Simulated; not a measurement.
# Al3BP2: what a guessed cell relaxes into, part 2 of 2

The task: take a trial cell of Al3BP2 to zero force and stress.

DFT PBE, scalar-relativistic, plane waves, PAW. The steps go on from the part before.

### Step 4. Final relaxation

The end of the coarse run is made exact in the group found at a tolerance of 0.06 Å and reduced to its primitive cell.

Contents of input.yaml:

```yaml
crystal:
  lattice:
    - [3.1064875478, 1.7935314219, 2.7567282128]
    - [-3.1064875478, 1.7935314219, 2.7567282128]
    - [0.0, -3.5870628439, 2.7567282128]
  atoms:
    - { symbol: Al, position: [0.0, 0.5, 0.0] }
    - { symbol: Al, position: [0.5, 0.0, 0.0] }
    - { symbol: Al, position: [0.0, 0.0, 0.5] }
    - { symbol: B, position: [0.0, 0.0, 0.0] }
    - { symbol: P, position: [0.6299712645, 0.6299712645, 0.6299712645] }
    - { symbol: P, position: [0.3700287355, 0.3700287355, 0.3700287355] }
basis:
  ecutwfc: 420
kpoints:
  mp_grid: { grid: [12, 12, 12] }
hamiltonian:
  xc: pbe
scf:
  occupations: { method: gaussian, width: 0.1 }
output:
  forces: true
  stress: true
  eigenvalues: true
  write_density: true
  write_potential: true
  elf: true
  volumetric_format: npy
relax:
  adjacent_minimum: "off"
  f_tol: 0.01
  max_steps: 80
  cell: { stress_tol: 0.05 }
```

Run with:

```bash
$ dft run input.yaml --threads 1 --pin off --max-ram 2560MiB --backend cpu --events-out ev --progress --plain --runs-dir out
```

Log:

```text
Warning: RAYON_NUM_THREADS=1 ignored (pool sized by the plan → 1); use --threads N
Engine: dft, x86_64-unknown-linux-gnu
Pseudopotentials: kind: paw
Pseudopotential: Al, paw, valence charge 3, recommended cutoff 420 eV (normal), Al.paw
Pseudopotential: B, paw, valence charge 3, recommended cutoff 420 eV (normal), B.paw
Pseudopotential: P, paw, valence charge 5, recommended cutoff 420 eV (normal), P.paw
Functional definition: PBE
  parameter kappa = 0.804
  parameter beta = 0.06672455060314922
  exchange = pbe_x(kappa = kappa, mu = beta*pi^2/3)
  correlation = pbe_c(beta = beta)
Crystal: 6 atoms, lattice volume = 92.156 Å³
Basis set: ecut = 420 eV, 1815 PW (Γ), exchange–correlation on 64×64×64 points (8 copies of the dense FFT grid, shifted against one another)
Bands: 17, of which v1, the nominal top of the filled ones, is band 11 counted from 1 (10 counted from 0)
Symmetry: 12 space group operations
Space group: R-3m (ITA 166), of the structure as read, at distance tolerance 4.5e-5 Å
k-points: 189 of 1728
Non-local potential: Al, projectors of the file, l = 0: 2, l = 1: 2, l = 2: 1
Non-local potential: B, projectors of the file, l = 0: 2, l = 1: 2, l = 2: 1
Non-local potential: P, projectors of the file, l = 0: 2, l = 1: 2, l = 2: 2
PAW form: soft (Blöchl's): semilocal exchange-correlation on the pseudo side does not see the compensation charge
PAW one-centre angular grid: Al, 110 points (default); XC on 64 Gauss nodes
PAW one-centre angular grid: B, 110 points (default); XC on 64 Gauss nodes
PAW one-centre angular grid: P, 110 points (default); XC on 64 Gauss nodes
Initial density: superposition of atomic densities (neutral atoms: chi_scale 0, normalization atom), corrected by the library's trained network
Initial wavefunctions: pseudopotential atomic-orbital guess
Functional: x = pbe(κ = 0.804, μ = 0.2195149727645171), c = pbe(β = 0.06672455060314922)
SCF iter   1: F=—  HF=-3278.842189 eV  |F-HF|=—  |Δ(HF+E_count)|=         —  Δρ=3.91e-3  dr2=2.30e-2  ethr=1.77e-3  ⟨swp⟩=9.0  Hψ=25044  notcnv=0
preconditioner: auto → Kerker (q_TF=auto, 2.149 Å⁻¹)  [metal: Δε(μ)=0.007 eV  Ē_g=8.048 eV  σ=0.100 eV  W_gap=0.04  n_scr=18 (ndim 8)  ℏωp=18.1 eV  f_vac=0.000  D(μ)=1.75/eV (n_scr^D=6)]
SCF iter   2: F=—  HF=-3278.838446 eV  |F-HF|=—  |Δ(HF+E_count)|=   3.74e-3  Δρ=2.25e-3  dr2=6.87e-3  ethr=1.05e-4  ⟨swp⟩=1.3  Hψ=4799  notcnv=0  defer=5
SCF iter   3: F=—  HF=-3278.836653 eV  |F-HF|=—  |Δ(HF+E_count)|=   1.79e-3  Δρ=5.13e-4  dr2=5.00e-4  ethr=3.12e-5  ⟨swp⟩=2.8  Hψ=5201  notcnv=0  defer=5
SCF iter   4: F=—  HF=-3278.836554 eV  |F-HF|=—  |Δ(HF+E_count)|=   9.89e-5  Δρ=1.72e-4  dr2=3.10e-5  ethr=2.27e-6  ⟨swp⟩=2.7  Hψ=4562  notcnv=0  defer=5
SCF iter   5: F=—  HF=-3278.836668 eV  |F-HF|=—  |Δ(HF+E_count)|=   1.13e-4  Δρ=3.59e-5  dr2=1.06e-6  ethr=1.41e-7  ⟨swp⟩=2.2  Hψ=4794  notcnv=0  defer=5
SCF iter   6: F=-3278.836668 eV  HF=-3278.836668 eV  |F-HF|=4.15e-9  |Δ(HF+E_count)|=   1.27e-7  Δρ=5.02e-6  dr2=2.26e-8  ethr=4.55e-10  ⟨swp⟩=14.1  Hψ=26297  notcnv=0
SCF 1 converged in 6 iterations: F = -3278.836668 eV  dr2 = 2.26e-8
relax step   1: F+E_penalty+E_count = -3278.83666765 eV  Δ(F+E_penalty+E_count) = +0.000e0 eV  max|allowed force component| = 6.214e-2 eV/Å  Δτ_max = 0.0000 Å  P = -0.021 GPa  Ω = 92.156 Å³  (6 SCF iters, dr2 threshold 1.00e-7 eV, accepted)
Crystal: 6 atoms, lattice volume = 91.911 Å³
Basis set: ecut = 420 eV, 1803 PW (Γ), exchange–correlation on 64×64×64 points (8 copies of the dense FFT grid, shifted against one another)
Initial density: handed on by an earlier stage of this run
Initial wavefunctions: those handed on with the density
iter 1 solved again at ethr=8.75e-7 eV; its pass at ethr=3.10e-3 eV (dr2=1.93e-4 eV) is discarded
SCF iter   1: F=—  HF=-3278.836781 eV  |F-HF|=—  |Δ(HF+E_count)|=         —  Δρ=3.80e-4  dr2=2.05e-4  ethr=8.75e-7  ⟨swp⟩=2.7  Hψ=22170  notcnv=0
preconditioner: auto → Kerker (q_TF=auto, 2.150 Å⁻¹)  [metal: Δε(μ)=0.011 eV  Ē_g=8.053 eV  σ=0.100 eV  W_gap=0.06  n_scr=18 (ndim 8)  ℏωp=18.2 eV  f_vac=0.000  D(μ)=1.70/eV (n_scr^D=6)]
SCF iter   2: F=—  HF=-3278.836859 eV  |F-HF|=—  |Δ(HF+E_count)|=   7.85e-5  Δρ=2.04e-4  dr2=4.57e-5  ethr=8.75e-7  ⟨swp⟩=1.8  Hψ=3947  notcnv=0
SCF iter   3: F=—  HF=-3278.836850 eV  |F-HF|=—  |Δ(HF+E_count)|=   9.45e-6  Δρ=4.38e-5  dr2=1.94e-6  ethr=2.08e-7  ⟨swp⟩=2.1  Hψ=5074  notcnv=0
SCF iter   4: F=-3278.836849 eV  HF=-3278.836849 eV  |F-HF|=1.27e-8  |Δ(HF+E_count)|=   3.46e-7  Δρ=6.86e-6  dr2=5.11e-8  ethr=1.10e-9  ⟨swp⟩=12.4  Hψ=25680  notcnv=0
SCF 2 converged in 4 iterations: F = -3278.836849 eV  dr2 = 5.11e-8
relax step   2: F+E_penalty+E_count = -3278.83684942 eV  Δ(F+E_penalty+E_count) = -1.818e-4 eV  max|allowed force component| = 3.538e-2 eV/Å  Δτ_max = 0.0035 Å  P = +0.026 GPa  Ω = 91.911 Å³  energy of the carried Pulay correction = +8.396e-5 eV  (4 SCF iters, dr2 threshold 2.41e-7 eV, accepted)
Crystal: 6 atoms, lattice volume = 92.004 Å³
iter 1 solved again at ethr=2.89e-7 eV; its pass at ethr=3.10e-3 eV (dr2=6.36e-5 eV) is discarded
SCF iter   1: F=—  HF=-3278.837106 eV  |F-HF|=—  |Δ(HF+E_count)|=         —  Δρ=2.18e-4  dr2=7.53e-5  ethr=2.89e-7  ⟨swp⟩=2.3  Hψ=21654  notcnv=0
preconditioner: auto → Kerker (q_TF=auto, 2.149 Å⁻¹)  [metal: Δε(μ)=0.013 eV  Ē_g=8.056 eV  σ=0.100 eV  W_gap=0.08  n_scr=18 (ndim 8)  ℏωp=18.2 eV  f_vac=0.000  D(μ)=1.72/eV (n_scr^D=6)]
SCF iter   2: F=—  HF=-3278.837204 eV  |F-HF|=—  |Δ(HF+E_count)|=   9.87e-5  Δρ=1.09e-4  dr2=1.48e-5  ethr=2.89e-7  ⟨swp⟩=2.1  Hψ=4805  notcnv=0
SCF iter   3: F=-3278.837200 eV  HF=-3278.837200 eV  |F-HF|=1.31e-7  |Δ(HF+E_count)|=   3.84e-6  Δρ=1.93e-5  dr2=3.42e-7  ethr=2.15e-9  ⟨swp⟩=10.5  Hψ=27622  notcnv=0
SCF 3 converged in 3 iterations: F = -3278.837200 eV  dr2 = 3.42e-7
relax step   3: F+E_penalty+E_count = -3278.83720026 eV  Δ(F+E_penalty+E_count) = -3.508e-4 eV  max|allowed force component| = 7.026e-3 eV/Å  Δτ_max = 0.0001 Å  P = +0.038 GPa  Ω = 92.004 Å³  energy of the carried Pulay correction = +5.200e-5 eV  (3 SCF iters, dr2 threshold 4.73e-7 eV, accepted)
Initial wavefunctions: pseudopotential atomic-orbital guess (no wavefunctions were taken with the density)
iter 1 solved again at ethr=1.10e-6 eV; its pass at ethr=3.10e-3 eV (dr2=2.41e-4 eV) is discarded
SCF iter   1: F=—  HF=-3278.837042 eV  |F-HF|=—  |Δ(HF+E_count)|=         —  Δρ=1.95e-5  dr2=3.54e-7  ethr=1.10e-6  ⟨swp⟩=3.2  Hψ=33130  notcnv=0
eigensolver tolerance schedule: the retry pair's looser diagonalisation over-reported the residual by 679.91 of it (diagonalisation noise at 0.32 of the residual, at the tolerance the schedule requests for it); recorded, not acted on — ethr = c·dr2/N_el stays at c = 1.0e-1
preconditioner: auto → Kerker (q_TF=auto, 2.149 Å⁻¹)  [metal: Δε(μ)=0.014 eV  Ē_g=8.055 eV  σ=0.100 eV  W_gap=0.08  n_scr=18 (ndim 8)  ℏωp=18.2 eV  f_vac=0.000  D(μ)=1.72/eV (n_scr^D=6)]
SCF iter   2: F=—  HF=-3278.837157 eV  |F-HF|=—  |Δ(HF+E_count)|=   1.15e-4  Δρ=1.20e-5  dr2=1.35e-7  ethr=1.61e-9  ⟨swp⟩=2.5  Hψ=5481  notcnv=0
SCF iter   3: F=—  HF=-3278.837157 eV  |F-HF|=—  |Δ(HF+E_count)|=   2.88e-8  Δρ=2.42e-6  dr2=6.45e-9  ethr=6.15e-10  ⟨swp⟩=2.7  Hψ=5353  notcnv=0
SCF iter   4: F=—  HF=-3278.837157 eV  |F-HF|=—  |Δ(HF+E_count)|=  2.51e-10  Δρ=1.45e-6  dr2=1.85e-9  ethr=2.93e-11  ⟨swp⟩=1.1  Hψ=3264  notcnv=0
SCF iter   5: F=-3278.837157 eV  HF=-3278.837157 eV  |F-HF|=1.82e-11  |Δ(HF+E_count)|=  7.55e-11  Δρ=1.99e-7  dr2=4.51e-11  ethr=1.00e-12  ⟨swp⟩=7.5  Hψ=21509  notcnv=0
SCF 4 converged in 5 iterations: F = -3278.837157 eV  dr2 = 4.51e-11
relax step   4: F+E_penalty+E_count = -3278.83715660 eV  Δ(F+E_penalty+E_count) = +4.365e-5 eV  max|allowed force component| = 7.009e-3 eV/Å  Δτ_max = 0.0000 Å  P = +0.037 GPa  Ω = 92.004 Å³  stress off target by 4.84e-2 GPa  SCF on the basis re-selected at this cell (its energy is not comparable with the rows above)  (5 SCF iters)
basis re-selected at this cell: Δ(F+E_penalty+E_count) = +4.365e-5 eV, ΔP = -0.000 GPa vs the last step (what re-selecting the basis moved, of the pressure what is left beyond the Pulay correction that the steps carried, after the strain that the cell walked since its last selection, with what the two solves' SCF thresholds leave and, on support functions, any second-order correction that the steps lacked; it is no measure of the basis error at this ecutwfc). This SCF's stress stands 4.84e-2 GPa from its target on what of the cell is left free (relax.cell.stress_tol is 5.00e-2 GPa) and its largest allowed force component is 7.01e-3 eV/Å (relax.f_tol is 1.00e-2 eV/Å): within both
SCF converged after 5 iterations
Free energy (F): -3278.837157 eV
Harris-Foulkes:  -3278.837157 eV  (|F-HF|=1.82e-11)
Internal energy: -3278.828535 eV  (E = F + TS)
E sigma→0 (E₀):  -3278.832846 eV
Entropy (-TS):   -0.008622 eV (-1.437 meV/atom)
Fermi energy:    8.163780 eV
--- Per-component energies (eV) ---
  E_band       = 60.373987
  E_kinetic    = 257.512602
  E_local      = -120.189528  (includes V_loc(G=0)·N_el)
  E_nonlocal   = 110.096731
  E_hartree    = 44.137891
  E_xc         = -274.583787
  E_vxc        = -247.026100  (∫ρ·V_xc dr)
  E_paw        = -2618.823097  (= ΣΔE_a)
  E_vpaw       = -28.295497  (= ΣTr[D̂ρ^β])
  E_aug_tail   = -0.000003  (compensation charges beyond the density's cutoff)
  E_ewald      = -676.979344
  E_smearing   = -0.008622  (= −TS)
  E_closure    = 0.000000  (closes the sum)
  Σ components = -3278.837157   (vs F -3278.837157, Δ=0.00e0)
--- Forces (eV/Å), atoms counted from 1 ---
  atom   1  Al     0.00000000     0.00000000    -0.00000000
  atom   2  Al     0.00000000     0.00000000     0.00000000
  atom   3  Al    -0.00000000     0.00000000     0.00000000
  atom   4  B      0.00000000    -0.00000000     0.00000000
  atom   5  P     -0.00000000     0.00000000    -0.00700878
  atom   6  P      0.00000000    -0.00000000     0.00700878
  max |Σ_I F_I| component: 3.47e-18 eV/Å
--- Stress (GPa, compression-positive) ---
        0.031696      -0.000000      -0.000000
       -0.000000       0.031696      -0.000000
        0.000000      -0.000000       0.048381
  P = ⅓ Tr σ = 0.0373 GPa (0.373 kbar)
--- Band table (eV; the first three rows and the last of 189) ---
  k-point 0: bands = ["-5.6223", "-1.1511", "-0.6084", "3.5137", "3.5137", "3.8383", "3.8383", "4.4168", "5.6702", "6.9855", "6.9855", "9.8093", "9.8093", "9.8184", "10.4258", "10.4258", "11.6367"]
  k-point 1: bands = ["-5.5877", "-1.3212", "-0.4811", "3.0717", "3.5451", "3.8843", "4.1871", "4.4656", "5.8532", "6.7283", "6.9447", "9.1485", "9.7609", "10.1278", "10.6162", "11.1241", "11.4313"]
  k-point 2: bands = ["-5.4867", "-1.6726", "-0.2434", "2.6791", "3.6393", "3.7698", "4.0183", "5.3037", "6.1129", "6.2763", "6.8135", "8.3350", "9.8393", "10.6616", "10.8344", "11.2739", "11.4471"]
  k-point 188: bands = ["-4.0324", "-2.0378", "0.1591", "0.1956", "2.1829", "2.1829", "2.2661", "2.2661", "7.5321", "9.5373", "9.5373", "10.6403", "12.8444", "12.8516", "12.8516", "13.5879", "13.5879"]
--- Relaxed structure (3 steps of the walk, 3 accepted, 1 SCFs on fresh bases) ---
  F+E_penalty+E_count = -3278.83715660 eV   max|allowed force component| = 7.009e-3 eV/Å   (the final SCF, on the basis selected at the relaxed cell)
  cell:  # Å, volume = 92.0044 Å³
    - [3.1018588163208265, 1.7908590225743544, 2.76041108003668]
    - [-3.1018588163208265, 1.7908590225743544, 2.76041108003668]
    - [-2.5491004596260016e-35, -3.581718045198775, 2.7604110800041983]
  atoms:
    - { symbol: Al, position: [-2.7755575615628914e-17, 0.5, 0.0] }
    - { symbol: Al, position: [0.5, -2.7755575615628914e-17, 0.0] }
    - { symbol: Al, position: [0.0, 0.0, 0.5] }
    - { symbol: B, position: [-1.584097190528965e-20, -1.5840971905289658e-20, -1.584097190536665e-20] }
    - { symbol: P, position: [0.6295639659518638, 0.6295639659518638, 0.6295639659518638] }
    - { symbol: P, position: [0.3704360340481362, 0.3704360340481362, 0.37043603404813613] }
```

It took 92 s on 1 thread of Intel Xeon at 2.70GHz, shared host; peak memory 0.57 GiB.

The steps of the relaxation:

| step | energy from step 1 (eV/cell) | largest force component (eV/Å) | pressure (GPa) | volume (Å³) |
| --- | --- | --- | --- | --- |
| 1 | 0.0000 | 0.0621 | -0.02 | 92.16 |
| 2 | -0.0002 | 0.0354 | 0.03 | 91.91 |
| 3 | -0.0005 | 0.0070 | 0.04 | 92.00 |
| 4 | -0.0005 | 0.0070 | 0.04 | 92.00 |

Step 1 is the start. Step 4 repeats the geometry before it on a plane-wave basis chosen anew for that cell, so its energy need not be comparable with the rows above.

Lengths and angles in the start's conventional setting:

|  | before | after | change |
| --- | --- | --- | --- |
| a (Å) | 6.213 | 6.204 | -0.1 % |
| b (Å) | 6.213 | 6.204 | -0.1 % |
| c (Å) | 8.270 | 8.281 | +0.1 % |
| volume (Å³/atom) | 15.36 | 15.33 | -0.2 % |
| shortest distance (Å) | 2.150 | 2.146 | -0.2 % |
| space group (0.01 Å) | R-3m | R-3m | same |

The run keeps the 12 symmetry operations of the start, so it could not have lowered the symmetry.

Axes a, b and c in the maps are those of this run's conventional cell (a, b, c = 6.204, 6.204, 8.281 Å).

Density in a lattice plane of the grid's cell (edges 6.20 and 8.28 Å, at 0.000 of the third edge), which holds Al and B and P.

Values in e/Å³, 12 rows by 8 columns:
```
0.57 0.37 0.17 0.10 0.09 0.10 0.17 0.37
0.21 0.22 0.15 0.11 0.09 0.11 0.15 0.22
0.43 0.33 0.16 0.11 0.10 0.11 0.16 0.33
0.23 0.67 0.14 0.11 0.15 0.11 0.14 0.67
0.40 0.53 0.11 0.14 0.16 0.14 0.11 0.53
0.81 0.33 0.10 0.12 0.06 0.12 0.10 0.33
0.40 0.53 0.11 0.14 0.16 0.14 0.11 0.53
0.23 0.67 0.14 0.11 0.15 0.11 0.14 0.67
0.43 0.33 0.16 0.11 0.10 0.11 0.16 0.33
0.21 0.22 0.15 0.11 0.09 0.11 0.15 0.22
0.57 0.37 0.17 0.10 0.09 0.10 0.17 0.37
0.24 0.50 0.15 0.09 0.10 0.09 0.15 0.50
```
Columns run along the first of these edges and rows up along the second, over one cell in 8 and 12 even steps from the bottom left corner. Atoms in the plane (fractional): Al at (0.50, 0.50), B at (0.00, 0.00), P at (1.00, 0.63), P at (0.00, 0.37).

ELF in the same plane.

Ten even steps from ' ' (0.01) to '@' (0.85):
```
::++%%%%**--..............--**%%%%++
##%%%%%%##==--::......::--==##%%%%%%
====****++==--::::..::::--==++****==
::::==++++----::::..::::----++++==::
++**####**--::::......::::--**####**
==##@@@@**::....::::::....::**@@@@##
  ::@@@@**::..::--==--::..::**@@@@::
  ..%%%%==..::--==--==--::..==%%%%..
%%%%%%**--::--::      ::--::--**%%%%
@@@@##==::::--....--....--::::==##@@
%%%%%%**--::--::      ::--::--**%%%%
  ..%%%%==..::--==--==--::..==%%%%..
  ::@@@@**::..::--==--::..::**@@@@::
==##@@@@**::....::::::....::**@@@@##
++**####**--::::......::::--**####**
::::==++++----::::..::::----++++==::
====****++==--::::..::::--==++****==
##%%%%%%##==--::......::--==##%%%%%%
::++%%%%**--..............--**%%%%++
  ..##%%++::..............::++%%##..
```
Columns run along the first of these edges and rows up along the second, over one cell in 18 and 20 even steps from the bottom left corner. Atoms in the plane (fractional): Al at (0.50, 0.50), B at (0.00, 0.00), P at (1.00, 0.63), P at (0.00, 0.37).

Both are smooth fields of the valence electrons: close to the nuclei they are not physical.

Maxima of ELF outside the ion cores: 0.90 on the P–Al line, 0.8 Å from P; 0.85 on the Al–B line, 1.0 Å from Al; 0.85 on the P–P line, 0.9 Å from P.

### Step 5. Results

What follows sums up all 2 parts. Changes of volume or cell count from the first structure of part 1.

| quantity | value |
| --- | --- |
| symmetry at the end (tolerance 0.05 Å) | space group R-3m (No. 166) |
| conventional cell | a = 6.204 Å, b = 6.204 Å, c = 8.281 Å, α = 90.00°, β = 90.00°, γ = 120.00° |
| volume | 15.33 Å³/atom |
| energy over the elements, black P | +0.16 eV/atom |
| gap on the mesh | none (metal) |

**Reading.** The space group R-3m (No. 166) is kept, and the volume per atom shrinks by 1.3 % from the first guess. The formation energy is positive, so the separate elements lie lower. No finished test with a distortion of lower symmetry is shown, so the end may be a saddle point.
